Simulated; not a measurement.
# LaNb2N3: from a guess to a relaxed structure, part 2 of 3

The task: take a trial cell of LaNb2N3 to zero force and stress.

DFT PBE, scalar-relativistic, plane waves, PAW. Earlier steps stand in the parts before.

## Step 3: A loose first relaxation

The input, input.yaml:

```yaml
crystal:
  lattice:
    - [4.61042402, 0.0, 0.0]
    - [0.0, 4.61042402, 0.0]
    - [0.0, 0.0, 5.37192603]
  atoms:
    - { symbol: La, position: [0.0, 0.0, 0.0] }
    - { symbol: Nb, position: [0.5, 0.5, 0.6972551] }
    - { symbol: Nb, position: [0.5, 0.5, 0.3027449] }
    - { symbol: "N", position: [0.0, 0.0, 0.65307793] }
    - { symbol: "N", position: [0.0, 0.0, 0.34692207] }
    - { symbol: "N", position: [0.5, 0.5, 0.0] }
basis:
  ecutwfc: 420
kpoints:
  mp_grid: { grid: [4, 4, 4] }
hamiltonian:
  xc: pbe
scf:
  occupations: { method: gaussian, width: 0.1 }
  lower_state_search: "off"
output:
  forces: true
  stress: true
  eigenvalues: true
relax:
  adjacent_minimum: "off"
  f_tol: 0.04
  max_steps: 70
  cell: { stress_tol: 0.4 }
```

Command:

```console
dft run input.yaml --threads 1 --pin off --max-ram 2560MiB --backend cpu --events-out ev --progress --plain --runs-dir out
```

Output:

```text
Warning: RAYON_NUM_THREADS=1 ignored (pool sized by the plan → 1); use --threads N
Engine: dft, x86_64-unknown-linux-gnu
Pseudopotentials: kind: paw
Pseudopotential: La, paw, valence charge 11, recommended cutoff 420 eV (normal), La.paw
Pseudopotential: Nb, paw, valence charge 13, recommended cutoff 420 eV (normal), Nb.paw
Pseudopotential: N, paw, valence charge 5, recommended cutoff 420 eV (normal), N.paw
Functional definition: PBE
  parameter kappa = 0.804
  parameter beta = 0.06672455060314922
  exchange = pbe_x(kappa = kappa, mu = beta*pi^2/3)
  correlation = pbe_c(beta = beta)
Crystal: 6 atoms, lattice volume = 114.186 Å³
Basis set: ecut = 420 eV, 2209 PW (Γ), exchange–correlation on 64×64×72 points (8 copies of the dense FFT grid, shifted against one another)
Bands: 32, of which v1, the nominal top of the filled ones, is band 26 counted from 1 (25 counted from 0)
Symmetry: 16 space group operations
Space group: P4/mmm (ITA 123), of the structure as read, at distance tolerance 4.9e-5 Å
k-points: 18 of 64
Non-local potential: La, projectors of the file, l = 0: 3, l = 1: 2, l = 2: 2, l = 3: 3
Non-local potential: Nb, projectors of the file, l = 0: 3, l = 1: 2, l = 2: 2, l = 3: 1
Non-local potential: N, projectors of the file, l = 0: 2, l = 1: 2, l = 2: 1
PAW form: soft (Blöchl's): semilocal exchange-correlation on the pseudo side does not see the compensation charge
PAW one-centre angular grid: La, 590 points (default); XC on 64 Gauss nodes
PAW one-centre angular grid: Nb, 590 points (default); XC on 64 Gauss nodes
PAW one-centre angular grid: N, 110 points (default); XC on 64 Gauss nodes
Initial density: superposition of atomic densities (neutral atoms: chi_scale 0, normalization atom), corrected by the library's trained network
Initial wavefunctions: pseudopotential atomic-orbital guess
Functional: x = pbe(κ = 0.804, μ = 0.2195149727645171), c = pbe(β = 0.06672455060314922)
SCF iter   1: F=—  HF=-16494.678647 eV  |F-HF|=—  |Δ(HF+E_count)|=         —  Δρ=5.21e-2  dr2=5.56e0  ethr=1.77e-3  ⟨swp⟩=7.7  Hψ=2545  notcnv=0
preconditioner: auto → Kerker (q_TF=auto, 2.393 Å⁻¹)  [metal: Δε(μ)=0.074 eV  Ē_g=8.692 eV  σ=0.100 eV  W_gap=0.40  n_scr=28 (ndim 8)  ℏωp=20.3 eV  f_vac=0.000  D(μ)=5.15/eV (n_scr^D=40)]
SCF iter   2: F=—  HF=-16494.017192 eV  |F-HF|=—  |Δ(HF+E_count)|=   6.61e-1  Δρ=2.02e-2  dr2=8.94e-1  ethr=1.77e-3  ⟨swp⟩=2.5  Hψ=1070  notcnv=0  defer=16
SCF iter   3: F=—  HF=-16493.903774 eV  |F-HF|=—  |Δ(HF+E_count)|=   1.13e-1  Δρ=6.27e-3  dr2=8.30e-2  ethr=1.72e-3  ⟨swp⟩=2.0  Hψ=657  notcnv=0  defer=16
SCF iter   4: F=—  HF=-16493.892710 eV  |F-HF|=—  |Δ(HF+E_count)|=   1.11e-2  Δρ=1.94e-3  dr2=5.71e-3  ethr=1.60e-4  ⟨swp⟩=2.4  Hψ=1018  notcnv=0  defer=14
SCF iter   5: F=—  HF=-16493.892274 eV  |F-HF|=—  |Δ(HF+E_count)|=   4.36e-4  Δρ=9.26e-4  dr2=2.29e-3  ethr=1.10e-5  ⟨swp⟩=2.0  Hψ=833  notcnv=0  defer=14
SCF iter   6: F=—  HF=-16493.892017 eV  |F-HF|=—  |Δ(HF+E_count)|=   2.57e-4  Δρ=3.45e-4  dr2=2.63e-4  ethr=4.40e-6  ⟨swp⟩=2.0  Hψ=761  notcnv=0  defer=14
SCF iter   7: F=—  HF=-16493.892002 eV  |F-HF|=—  |Δ(HF+E_count)|=   1.54e-5  Δρ=1.25e-4  dr2=2.18e-5  ethr=5.06e-7  ⟨swp⟩=2.0  Hψ=852  notcnv=0  defer=14
SCF iter   8: F=—  HF=-16493.891779 eV  |F-HF|=—  |Δ(HF+E_count)|=   2.23e-4  Δρ=4.41e-5  dr2=2.43e-6  ethr=4.19e-8  ⟨swp⟩=2.0  Hψ=1017  notcnv=0  defer=14
SCF iter   9: F=—  HF=-16493.891780 eV  |F-HF|=—  |Δ(HF+E_count)|=   5.90e-7  Δρ=9.74e-6  dr2=1.21e-7  ethr=4.68e-9  ⟨swp⟩=2.0  Hψ=858  notcnv=0  defer=14
SCF iter  10: F=-16493.891780 eV  HF=-16493.891780 eV  |F-HF|=5.22e-9  |Δ(HF+E_count)|=   7.88e-8  Δρ=3.09e-6  dr2=1.11e-8  ethr=1.92e-10  ⟨swp⟩=11.6  Hψ=2684  notcnv=0
SCF 1 converged in 10 iterations: F = -16493.891780 eV  dr2 = 1.11e-8
relax step   1: F+E_penalty+E_count = -16493.89177975 eV  Δ(F+E_penalty+E_count) = +0.000e0 eV  max|allowed force component| = 8.130e0 eV/Å  Δτ_max = 0.0000 Å  P = +32.818 GPa  Ω = 114.186 Å³  (10 SCF iters, dr2 threshold 1.00e-7 eV, accepted)
Crystal: 6 atoms, lattice volume = 117.660 Å³
Basis set: ecut = 420 eV, 2331 PW (Γ), exchange–correlation on 64×64×72 points (8 copies of the dense FFT grid, shifted against one another)
Initial density: handed on by an earlier stage of this run
Initial wavefunctions: those handed on with the density
iter 1 solved again at ethr=1.20e-3 eV; its pass at ethr=3.10e-3 eV (dr2=6.26e-1 eV) is discarded
SCF iter   1: F=—  HF=-16498.397589 eV  |F-HF|=—  |Δ(HF+E_count)|=         —  Δρ=2.54e-2  dr2=6.31e-1  ethr=1.20e-3  ⟨swp⟩=1.0  Hψ=3686  notcnv=0
preconditioner: auto → Kerker (q_TF=auto, 2.381 Å⁻¹)  [metal: Δε(μ)=0.009 eV  Ē_g=8.078 eV  σ=0.100 eV  W_gap=0.05  n_scr=28 (ndim 8)  ℏωp=20.0 eV  f_vac=0.000  D(μ)=5.93/eV (n_scr^D=56)]
SCF iter   2: F=—  HF=-16498.276379 eV  |F-HF|=—  |Δ(HF+E_count)|=   1.21e-1  Δρ=9.48e-3  dr2=8.27e-2  ethr=1.20e-3  ⟨swp⟩=2.1  Hψ=883  notcnv=0
SCF iter   3: F=—  HF=-16498.258248 eV  |F-HF|=—  |Δ(HF+E_count)|=   1.81e-2  Δρ=2.51e-3  dr2=6.56e-3  ethr=1.59e-4  ⟨swp⟩=2.1  Hψ=1060  notcnv=0  defer=11
SCF iter   4: F=—  HF=-16498.257285 eV  |F-HF|=—  |Δ(HF+E_count)|=   9.63e-4  Δρ=4.54e-4  dr2=3.23e-4  ethr=1.26e-5  ⟨swp⟩=2.1  Hψ=969  notcnv=0  defer=11
SCF iter   5: F=—  HF=-16498.256983 eV  |F-HF|=—  |Δ(HF+E_count)|=   3.02e-4  Δρ=1.22e-4  dr2=2.89e-5  ethr=6.22e-7  ⟨swp⟩=2.5  Hψ=962  notcnv=0  defer=11
SCF iter   6: F=—  HF=-16498.256988 eV  |F-HF|=—  |Δ(HF+E_count)|=   4.97e-6  Δρ=3.20e-5  dr2=2.49e-6  ethr=5.57e-8  ⟨swp⟩=2.3  Hψ=902  notcnv=0  defer=11
SCF iter   7: F=-16498.256988 eV  HF=-16498.256988 eV  |F-HF|=4.70e-8  |Δ(HF+E_count)|=   3.57e-7  Δρ=1.42e-5  dr2=3.31e-7  ethr=1.15e-9  ⟨swp⟩=9.3  Hψ=3195  notcnv=0
SCF 2 converged in 7 iterations: F = -16498.256988 eV  dr2 = 3.31e-7
relax step   2: F+E_penalty+E_count = -16498.25698843 eV  Δ(F+E_penalty+E_count) = -4.365e0 eV  max|allowed force component| = 7.185e0 eV/Å  Δτ_max = 0.0483 Å  P = +14.022 GPa  Ω = 117.660 Å³  energy of the carried Pulay correction = -4.947e-3 eV  (7 SCF iters, dr2 threshold 6.00e-7 eV, accepted)
Crystal: 6 atoms, lattice volume = 116.985 Å³
Basis set: ecut = 420 eV, 2347 PW (Γ), exchange–correlation on 64×64×72 points (8 copies of the dense FFT grid, shifted against one another)
SCF iter   1: F=—  HF=-16502.416642 eV  |F-HF|=—  |Δ(HF+E_count)|=         —  Δρ=3.42e-2  dr2=2.95e0  ethr=3.10e-3  ⟨swp⟩=9.8  Hψ=3137  notcnv=0
preconditioner: auto → Kerker (q_TF=auto, 2.383 Å⁻¹)  [metal: Δε(μ)=0.014 eV  Ē_g=8.295 eV  σ=0.100 eV  W_gap=0.08  n_scr=28 (ndim 8)  ℏωp=20.0 eV  f_vac=0.000  D(μ)=7.39/eV (n_scr^D=82)]
SCF iter   2: F=—  HF=-16502.104421 eV  |F-HF|=—  |Δ(HF+E_count)|=   3.12e-1  Δρ=1.43e-2  dr2=6.45e-1  ethr=3.10e-3  ⟨swp⟩=3.0  Hψ=824  notcnv=0  defer=11
SCF iter   3: F=—  HF=-16502.009421 eV  |F-HF|=—  |Δ(HF+E_count)|=   9.50e-2  Δρ=4.70e-3  dr2=4.62e-2  ethr=1.24e-3  ⟨swp⟩=3.8  Hψ=958  notcnv=0  defer=12
SCF iter   4: F=—  HF=-16502.000219 eV  |F-HF|=—  |Δ(HF+E_count)|=   9.20e-3  Δρ=1.63e-3  dr2=5.99e-3  ethr=8.88e-5  ⟨swp⟩=2.3  Hψ=1179  notcnv=0  defer=13
SCF iter   5: F=—  HF=-16501.999627 eV  |F-HF|=—  |Δ(HF+E_count)|=   5.92e-4  Δρ=5.15e-4  dr2=6.83e-4  ethr=1.15e-5  ⟨swp⟩=2.0  Hψ=749  notcnv=0  defer=13
SCF iter   6: F=—  HF=-16501.999634 eV  |F-HF|=—  |Δ(HF+E_count)|=   6.65e-6  Δρ=1.77e-4  dr2=1.03e-4  ethr=1.31e-6  ⟨swp⟩=2.7  Hψ=995  notcnv=0  defer=13
SCF iter   7: F=—  HF=-16501.999680 eV  |F-HF|=—  |Δ(HF+E_count)|=   4.60e-5  Δρ=6.06e-5  dr2=7.45e-6  ethr=1.97e-7  ⟨swp⟩=2.0  Hψ=842  notcnv=0  defer=13
SCF iter   8: F=—  HF=-16501.999681 eV  |F-HF|=—  |Δ(HF+E_count)|=   4.24e-7  Δρ=2.36e-5  dr2=1.46e-6  ethr=1.43e-8  ⟨swp⟩=2.1  Hψ=887  notcnv=0  defer=13
SCF iter   9: F=-16501.999681 eV  HF=-16501.999681 eV  |F-HF|=1.56e-8  |Δ(HF+E_count)|=   4.16e-8  Δρ=8.15e-6  dr2=9.83e-8  ethr=1.15e-9  ⟨swp⟩=11.6  Hψ=3600  notcnv=0
SCF 3 converged in 9 iterations: F = -16501.999681 eV  dr2 = 9.83e-8
relax step   3: F+E_penalty+E_count = -16501.99968053 eV  Δ(F+E_penalty+E_count) = -3.743e0 eV  max|allowed force component| = 4.154e0 eV/Å  Δτ_max = 0.1428 Å  P = -2.461 GPa  Ω = 116.985 Å³  energy of the carried Pulay correction = -3.997e-3 eV  (9 SCF iters, dr2 threshold 6.00e-7 eV, accepted)
[... from here on, the SCF cycles and remarks between the steps are left out ...]
relax step   4: F+E_penalty+E_count = -16503.18495963 eV  Δ(F+E_penalty+E_count) = -1.185e0 eV  max|allowed force component| = 7.665e0 eV/Å  Δτ_max = 0.1313 Å  P = +3.899 GPa  Ω = 107.444 Å³  energy of the carried Pulay correction = +1.004e-2 eV  (8 SCF iters, dr2 threshold 6.00e-7 eV, accepted)
relax step   5: F+E_penalty+E_count = -16504.61257561 eV  Δ(F+E_penalty+E_count) = -1.428e0 eV  max|allowed force component| = 8.967e-1 eV/Å  Δτ_max = 0.0792 Å  P = -1.862 GPa  Ω = 96.830 Å³  energy of the carried Pulay correction = +2.716e-2 eV  (8 SCF iters, dr2 threshold 6.00e-7 eV, accepted)
relax step   6: F+E_penalty+E_count = -16505.74896183 eV  Δ(F+E_penalty+E_count) = -1.136e0 eV  max|allowed force component| = 1.394e0 eV/Å  Δτ_max = 0.0071 Å  P = +0.384 GPa  Ω = 87.361 Å³  energy of the carried Pulay correction = +4.396e-2 eV  (7 SCF iters, dr2 threshold 6.00e-7 eV, accepted)
relax step   7: F+E_penalty+E_count = -16506.52747741 eV  Δ(F+E_penalty+E_count) = -7.785e-1 eV  max|allowed force component| = 1.393e0 eV/Å  Δτ_max = 0.0163 Å  P = +7.820 GPa  Ω = 78.850 Å³  energy of the carried Pulay correction = +6.047e-2 eV  (7 SCF iters, dr2 threshold 6.00e-7 eV, accepted)
relax step   8: F+E_penalty+E_count = -16506.84056592 eV  Δ(F+E_penalty+E_count) = -3.131e-1 eV  max|allowed force component| = 5.213e-1 eV/Å  Δτ_max = 0.0329 Å  P = +1.094 GPa  Ω = 80.398 Å³  energy of the carried Pulay correction = +5.736e-2 eV  (7 SCF iters, dr2 threshold 6.00e-7 eV, accepted)
relax step   9: F+E_penalty+E_count = -16506.86696376 eV  Δ(F+E_penalty+E_count) = -2.640e-2 eV  max|allowed force component| = 2.661e-1 eV/Å  Δτ_max = 0.0140 Å  P = +1.297 GPa  Ω = 80.023 Å³  energy of the carried Pulay correction = +5.811e-2 eV  (7 SCF iters, dr2 threshold 6.00e-7 eV, accepted)
relax step  10: F+E_penalty+E_count = -16506.86987753 eV  Δ(F+E_penalty+E_count) = -2.914e-3 eV  max|allowed force component| = 3.043e-1 eV/Å  Δτ_max = 0.0157 Å  P = +0.650 GPa  Ω = 80.515 Å³  energy of the carried Pulay correction = +5.712e-2 eV  (6 SCF iters, dr2 threshold 6.00e-7 eV, accepted)
relax step  11: F+E_penalty+E_count = -16506.87176988 eV  Δ(F+E_penalty+E_count) = -1.892e-3 eV  max|allowed force component| = 8.573e-2 eV/Å  Δτ_max = 0.0073 Å  P = -0.398 GPa  Ω = 80.767 Å³  energy of the carried Pulay correction = +5.662e-2 eV  (6 SCF iters, dr2 threshold 6.00e-7 eV, accepted)
relax step  12: F+E_penalty+E_count = -16506.87246623 eV  Δ(F+E_penalty+E_count) = -6.964e-4 eV  max|allowed force component| = 1.494e-3 eV/Å  Δτ_max = 0.0018 Å  P = -0.010 GPa  Ω = 80.652 Å³  energy of the carried Pulay correction = +5.685e-2 eV  (6 SCF iters, dr2 threshold 6.00e-7 eV, accepted)
relax step  13: F+E_penalty+E_count = -16506.94591999 eV  Δ(F+E_penalty+E_count) = -7.345e-2 eV  max|allowed force component| = 8.485e-2 eV/Å  Δτ_max = 0.0000 Å  P = +0.801 GPa  Ω = 80.652 Å³  stress off target by 2.69e0 GPa  SCF on the basis re-selected at this cell (its energy is not comparable with the rows above)  (6 SCF iters)
relax step  14: F+E_penalty+E_count = -16506.95085424 eV  Δ(F+E_penalty+E_count) = -4.934e-3 eV  max|allowed force component| = 4.878e-2 eV/Å  Δτ_max = 0.0037 Å  P = +0.060 GPa  Ω = 80.877 Å³  energy of the carried Pulay correction = -2.557e-4 eV  (6 SCF iters, dr2 threshold 6.00e-7 eV, accepted)
relax step  15: F+E_penalty+E_count = -16506.95099954 eV  Δ(F+E_penalty+E_count) = -1.453e-4 eV  max|allowed force component| = 6.728e-3 eV/Å  Δτ_max = 0.0012 Å  P = +0.001 GPa  Ω = 80.894 Å³  energy of the carried Pulay correction = -2.711e-4 eV  (6 SCF iters, dr2 threshold 1.49e-7 eV, accepted)
iter 1 solved again at ethr=7.39e-8 eV; its pass at ethr=3.10e-3 eV (dr2=3.84e-5 eV) is discarded
SCF iter   1: F=—  HF=-16506.950752 eV  |F-HF|=—  |Δ(HF+E_count)|=         —  Δρ=3.89e-5  dr2=1.24e-7  ethr=7.39e-8  ⟨swp⟩=3.9  Hψ=3924  notcnv=0
preconditioner: auto → Kerker (q_TF=auto, 2.535 Å⁻¹)  [metal: Δε(μ)=0.109 eV  Ē_g=9.442 eV  σ=0.100 eV  W_gap=0.46  n_scr=16 (ndim 8)  ℏωp=24.1 eV  f_vac=0.000  D(μ)=2.98/eV (n_scr^D=20)]
SCF iter   2: F=—  HF=-16506.950974 eV  |F-HF|=—  |Δ(HF+E_count)|=   2.21e-4  Δρ=2.12e-5  dr2=3.29e-8  ethr=2.38e-10  ⟨swp⟩=3.0  Hψ=1260  notcnv=0
SCF iter   3: F=—  HF=-16506.950974 eV  |F-HF|=—  |Δ(HF+E_count)|=   4.53e-7  Δρ=6.15e-6  dr2=4.01e-9  ethr=6.32e-11  ⟨swp⟩=2.0  Hψ=853  notcnv=0
iter 4 did not close the SCF: its close was put off for the readings that it lacked (scf_convergence_deferred on its scf_iter line)
SCF iter   4: F=-16506.950974 eV  HF=-16506.950974 eV  |F-HF|=1.16e-10  |Δ(HF+E_count)|=   3.69e-8  Δρ=5.23e-7  dr2=2.84e-10  ethr=7.71e-12  ⟨swp⟩=2.0  Hψ=916  notcnv=0
iter 5 did not close the SCF: its close was put off for the readings that it lacked (scf_convergence_deferred on its scf_iter line)
SCF iter   5: F=-16506.950974 eV  HF=-16506.950974 eV  |F-HF|=3.27e-11  |Δ(HF+E_count)|=  4.00e-11  Δρ=2.25e-7  dr2=5.92e-11  ethr=1.00e-12  ⟨swp⟩=1.9  Hψ=718  notcnv=0
SCF iter   6: F=-16506.950974 eV  HF=-16506.950974 eV  |F-HF|=1.09e-11  |Δ(HF+E_count)|=    0.00e0  Δρ=6.32e-8  dr2=6.76e-12  ethr=1.00e-12  ⟨swp⟩=3.0  Hψ=1744  notcnv=0
SCF 16 converged in 6 iterations: F = -16506.950974 eV  dr2 = 6.76e-12
relax step  16: F+E_penalty+E_count = -16506.95097416 eV  Δ(F+E_penalty+E_count) = +2.538e-5 eV  max|allowed force component| = 6.698e-3 eV/Å  Δτ_max = 0.0000 Å  P = +0.006 GPa  Ω = 80.894 Å³  stress off target by 2.96e-2 GPa  SCF on the basis re-selected at this cell (its energy is not comparable with the rows above)  (6 SCF iters)
basis re-selected at this cell: Δ(F+E_penalty+E_count) = +2.538e-5 eV, ΔP = +0.005 GPa vs the last step (what re-selecting the basis moved, of the pressure what is left beyond the Pulay correction that the steps carried, after the strain that the cell walked since its last selection, with what the two solves' SCF thresholds leave and, on support functions, any second-order correction that the steps lacked; it is no measure of the basis error at this ecutwfc). This SCF's stress stands 2.96e-2 GPa from its target on what of the cell is left free (relax.cell.stress_tol is 4.00e-1 GPa) and its largest allowed force component is 6.70e-3 eV/Å (relax.f_tol is 4.00e-2 eV/Å): within both
SCF converged after 6 iterations
Free energy (F): -16506.950974 eV
Harris-Foulkes:  -16506.950974 eV  (|F-HF|=1.09e-11)
Internal energy: -16506.936070 eV  (E = F + TS)
E sigma→0 (E₀):  -16506.943522 eV
Entropy (-TS):   -0.014904 eV (-2.484 meV/atom)
Fermi energy:    16.261789 eV
--- Per-component energies (eV) ---
  E_band       = -81.547491
  E_kinetic    = 1375.896265
  E_local      = -2255.900398  (includes V_loc(G=0)·N_el)
  E_nonlocal   = 478.221062
  E_hartree    = 730.059224
  E_xc         = -670.986395
  E_vxc        = -803.381468  (∫ρ·V_xc dr)
  E_paw        = -11946.106887  (= ΣΔE_a)
  E_vpaw       = -336.501682  (= ΣTr[D̂ρ^β])
  E_aug_tail   = 0.000279  (compensation charges beyond the density's cutoff)
  E_ewald      = -4218.119220
  E_smearing   = -0.014904  (= −TS)
  E_closure    = 0.000000  (closes the sum)
  Σ components = -16506.950974   (vs F -16506.950974, Δ=0.00e0)
--- Forces (eV/Å), atoms counted from 1 ---
  atom   1  La     0.00000000     0.00000000     0.00000000
  atom   2  Nb    -0.00000000     0.00000000     0.00669827
  atom   3  Nb     0.00000000     0.00000000    -0.00669827
  atom   4  N     -0.00000000     0.00000000     0.00542354
  atom   5  N      0.00000000     0.00000000    -0.00542354
  atom   6  N      0.00000000     0.00000000    -0.00000000
  max |Σ_I F_I| component: 1.04e-28 eV/Å
--- Stress (GPa, compression-positive) ---
       -0.005683       0.000000      -0.000000
        0.000000      -0.005683      -0.000000
       -0.000000      -0.000000       0.029621
  P = ⅓ Tr σ = 0.0061 GPa (0.061 kbar)
--- Band table (eV; the first three rows and the last of 18) ---
  k-point 0: bands = ["-39.2978", "-38.6994", "-16.6754", "-15.5453", "-15.2722", "-15.2722", "-14.8492", "-14.8492", "-13.8135", "-3.1166", "-0.2938", "0.9722", "0.9722", "1.8922", "4.8425", "8.9845", "10.8096", "10.8096", "12.3972", "13.1838", "13.6192", "13.6192", "15.0712", "15.2973", "15.2973", "15.8339", "16.1242", "16.1242", "16.4256", "16.6484", "17.4558", "17.7237"]
  k-point 1: bands = ["-39.2976", "-38.6995", "-16.6401", "-15.6023", "-15.2715", "-15.2715", "-14.8499", "-14.8499", "-13.7943", "-3.1908", "-0.0360", "0.9738", "0.9738", "1.9730", "4.2846", "9.5713", "10.8137", "10.8137", "11.7282", "13.3188", "13.7161", "13.7161", "14.6070", "15.2514", "15.2514", "15.6099", "15.6099", "16.5485", "16.6641", "16.9071", "17.7072", "17.8620"]
  k-point 2: bands = ["-39.2975", "-38.6997", "-16.6012", "-15.6622", "-15.2708", "-15.2708", "-14.8507", "-14.8507", "-13.7757", "-3.2585", "0.2542", "0.9753", "0.9753", "2.0551", "3.7649", "10.0469", "10.8174", "10.8174", "11.3075", "13.5499", "13.8962", "13.8962", "14.1584", "14.8228", "14.8228", "15.5814", "15.5814", "16.6805", "16.8411", "17.3059", "17.6900", "17.7593"]
  k-point 17: bands = ["-39.2781", "-38.6823", "-16.5637", "-15.4120", "-15.4120", "-15.2495", "-14.9704", "-14.9704", "-13.8151", "-3.0184", "-0.3715", "-0.3715", "0.6279", "1.7098", "4.0589", "9.5436", "9.5436", "10.4788", "11.0625", "13.2149", "13.2149", "14.5018", "14.5018", "14.6834", "14.6834", "17.8295", "17.9390", "18.1130", "18.4028", "18.4028", "18.5842", "18.9693"]
--- Relaxed structure (14 steps of the walk, 14 accepted, 2 SCFs on fresh bases) ---
  F+E_penalty+E_count = -16506.95097416 eV   max|allowed force component| = 6.698e-3 eV/Å   (the final SCF, on the basis selected at the relaxed cell)
  cell:  # Å, volume = 80.8944 Å³
    - [3.4981011838066096, 9.603100749446783e-33, 0.0]
    - [3.746296004102229e-33, 3.4981011838066096, 0.0]
    - [0.0, 0.0, 6.610799149063307]
  atoms:
    - { symbol: La, position: [-1.9362002413271416e-34, -8.885405801968704e-36, -2.691032766598499e-19] }
    - { symbol: Nb, position: [0.49999999999999994, 0.49999999999999994, 0.6694553663660929] }
    - { symbol: Nb, position: [0.49999999999999994, 0.49999999999999994, 0.33054463363390724] }
    - { symbol: N, position: [-1.3951146274024035e-34, 1.4368629358716305e-35, 0.6090982808224639] }
    - { symbol: N, position: [-5.532219230486743e-35, 1.4411335908679736e-35, 0.39090171917753636] }
    - { symbol: N, position: [0.49999999999999994, 0.49999999999999994, -2.691032766598499e-19] }
```

It took 41 s on 1 thread of Intel Xeon 6975P-C (Granite Rapids), shared host; peak memory 0.44 GiB.

Relaxation path:

| step | energy from step 1 (eV/cell) | largest force component (eV/Å) | pressure (GPa) | volume (Å³) |
| --- | --- | --- | --- | --- |
| 1 | 0.0000 | 8.1305 | 32.82 | 114.19 |
| 2 | -4.3652 | 7.1850 | 14.02 | 117.66 |
| 3 | -8.1079 | 4.1536 | -2.46 | 116.98 |
| 4 | -9.2932 | 7.6655 | 3.90 | 107.44 |
| 5 | -10.7208 | 0.8967 | -1.86 | 96.83 |
| 6 | -11.8572 | 1.3944 | 0.38 | 87.36 |
| 7 | -12.6357 | 1.3928 | 7.82 | 78.85 |
| 8 | -12.9488 | 0.5213 | 1.09 | 80.40 |
| 9 | -12.9752 | 0.2661 | 1.30 | 80.02 |
| 10 | -12.9781 | 0.3043 | 0.65 | 80.51 |
| 11 | -12.9800 | 0.0857 | -0.40 | 80.77 |
| 12 | -12.9807 | 0.0015 | -0.01 | 80.65 |
| 13 | -13.0541 | 0.0849 | 0.80 | 80.65 |
| 14 | -13.0591 | 0.0488 | 0.06 | 80.88 |
| 15 | -13.0592 | 0.0067 | 0.00 | 80.89 |
| 16 | -13.0592 | 0.0067 | 0.01 | 80.89 |

Step 1 is the start. Steps 13, 16 each repeat the geometry before them on a plane-wave basis chosen anew, so the energy can jump there without any move.

|  | before | after | change |
| --- | --- | --- | --- |
| a (Å) | 4.610 | 3.498 | -24.1 % |
| b (Å) | 4.610 | 3.498 | -24.1 % |
| c (Å) | 5.372 | 6.611 | +23.1 % |
| volume (Å³/atom) | 19.03 | 13.48 | -29.2 % |
| shortest distance (Å) | 1.626 | 1.442 | -11.3 % |
| space group (0.01 Å) | P4/mmm | P4/mmm | same |

The run keeps the 16 symmetry operations of the start, so it could not have lowered the symmetry.

(Continued in part 3 of 3.)
